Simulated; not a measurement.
**TiRu2: a trial structure relaxed**

Where does TiRu2 go from the start given, YCd2 type (P-3m1, No. 164)?

Computed with an electronic-structure code (DFT PBE, scalar-relativistic, plane waves, PAW, unless a step's input says otherwise).

## 1. The structure to begin with

The structure is trigonal, space group P-3m1 (No. 164). The conventional cell has a = 3.985 Å, b = 3.985 Å, c = 2.858 Å, α = 90.00°, β = 90.00°, γ = 120.00°. Around Ti (site symmetry -3m) lie 12 Ru at 2.68 to 2.74 Å and 2 Ti at 2.86 Å. Ru (site symmetry 3m) has 3 Ru at 2.30 Å as nearest neighbours.

Coordinates:

```
Ti Ru
1.0
     3.98527    0.00000    0.00000
    -1.99264    3.45135    0.00000
     0.00000    0.00000    2.85793
Ti Ru
1 2
Direct
  0.00000 0.00000 0.00000
  0.33333 0.66667 0.47830
  0.66667 0.33333 0.52170
```

## 2. Quick check of gap, pressure and forces

input.yaml

```yaml
crystal:
  lattice:
    - [3.9852735784, 0.0, 0.0]
    - [-1.9926367892, 3.4513481599, 0.0]
    - [0.0, 0.0, 2.857934837]
  atoms:
    - { symbol: Ti, position: [0.0, 0.0, 0.0] }
    - { symbol: Ru, position: [0.3333333333, 0.6666666667, 0.4783] }
    - { symbol: Ru, position: [0.6666666667, 0.3333333333, 0.5217] }
basis:
  ecutwfc: 420
kpoints:
  mp_grid: { grid: [6, 6, 6] }
hamiltonian:
  xc: pbe
scf:
  occupations: { method: gaussian, width: 0.1 }
  lower_state_search: "off"
output:
  forces: true
  stress: true
  eigenvalues: true
```

Run with:

```sh
$ dft run input.yaml --threads 1 --pin off --max-ram 2560MiB --backend cpu --events-out ev --progress --plain --runs-dir out
```

The log of the run (excerpt; [...] marks lines left out):

```text
Warning: RAYON_NUM_THREADS=1 ignored (pool sized by the plan → 1); use --threads N
[...]
Pseudopotentials: kind: paw
Pseudopotential: Ti, paw, valence charge 12, recommended cutoff 420 eV (normal), Ti.paw
Pseudopotential: Ru, paw, valence charge 16, recommended cutoff 420 eV (normal), Ru.paw
Functional definition: PBE
[...]
Crystal: 3 atoms, lattice volume = 39.310 Å³
Basis set: ecut = 420 eV, 777 PW (Γ), exchange–correlation on 54×54×40 points (8 copies of the dense FFT grid, shifted against one another)
Bands: 27, of which v1, the nominal top of the filled ones, is band 22 counted from 1 (21 counted from 0)
Symmetry: 12 space group operations
Space group: P-3m1 (ITA 164), of the structure as read, at distance tolerance 3.4e-5 Å
[...]
SCF iter   6: F=-14256.352720 eV  HF=-14256.352720 eV  |F-HF|=2.69e-8  |Δ(HF+E_count)|=   6.10e-8  Δρ=1.27e-5  dr2=4.65e-8  ethr=2.27e-10  ⟨swp⟩=5.7  Hψ=3975  notcnv=0
[...]
SCF converged after 6 iterations
Free energy (F): -14256.352720 eV
[...]
E sigma→0 (E₀):  -14256.349006 eV
Entropy (-TS):   -0.007429 eV (-2.476 meV/atom)
Fermi energy:    22.633622 eV
[...]
--- Forces (eV/Å), atoms counted from 1 ---
  atom   1  Ti     0.00000000     0.00000000     0.00000000
  atom   2  Ru    -0.00000000     0.00000000     0.93633217
  atom   3  Ru     0.00000000     0.00000000    -0.93633217
[...]
--- Stress (GPa, compression-positive) ---
       62.209402       0.000000      -0.000000
        0.000000      62.209402       0.000000
       -0.000000       0.000000      19.120495
  P = ⅓ Tr σ = 47.8464 GPa (478.464 kbar)
--- Band table (eV; the first three rows and the last of 34) ---
[...]
```

It took 1.1 s on 1 thread of Intel Xeon 6975P-C (Granite Rapids), shared host; peak memory 0.38 GiB.

From the probe: pressure 47.8 GPa, largest force 0.94 eV/Å, gap on this mesh none (metal). Stress or forces are large, so a loose relaxation on a coarse mesh comes first.

(Part 1 of 3 ends here.)
